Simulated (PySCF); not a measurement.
# C3H6SeSi: the cost of one run

The runs use PySCF 2.14.0, with density-fitted response routines of our own; the level of theory stands in each step. All values are computed, except where a source is named. Atoms are numbered from 0 throughout.

## Step 1: The molecule as given

11 atoms, charge 0, multiplicity 1; geometry from: GFN2-xTB. The atoms were then displaced at random by about 0.01 Å, so the start is not that level's minimum.

Bonds of the start (Å): C0–C1 1.35, C1–C2 1.52, C2–Si3 1.87, Si3–Se4 2.27, Se4–C1 1.93, C0–H5 1.07, C0–H6 1.07, C2–H7 1.10, C2–H8 1.07, Si3–H9 1.47, Si3–H10 1.49.

## Step 2: Optimising the geometry at PBE0-D3(BJ)/def2-SVP

Job settings and geometry (Å):

```
{"job": {"xc": "PBE0", "basis": "def2-SVP", "d3": "d3bj", "grid": 1, "shake": 0.01, "kind": "geom"}, "charge": 0, "multiplicity": 1}
C      2.067390    -0.132200     0.252000
C      0.728730    -0.005680     0.319610
C     -0.296560    -0.106830    -0.800030
Si    -1.809910     0.175870     0.256320
Se    -0.282080     0.320190     1.931260
H      2.532960    -0.285650    -0.697770
H      2.685850    -0.016640     1.116970
H     -0.078840     0.656140    -1.561910
H     -0.219640    -1.070340    -1.264670
H     -2.555640     1.423530     0.027150
H     -2.734150    -0.984220     0.405410
```

The run is started by

```
$ OMP_NUM_THREADS=1 python probes_run.py task.json out
```

One launch serves the whole session: the jobs run in the order shown.

**Question.** How long does this first job take on 1 thread of Arm Neoverse V1, shared host, and how much memory does it need?

About 65 s, with a peak of 0.51 GiB.
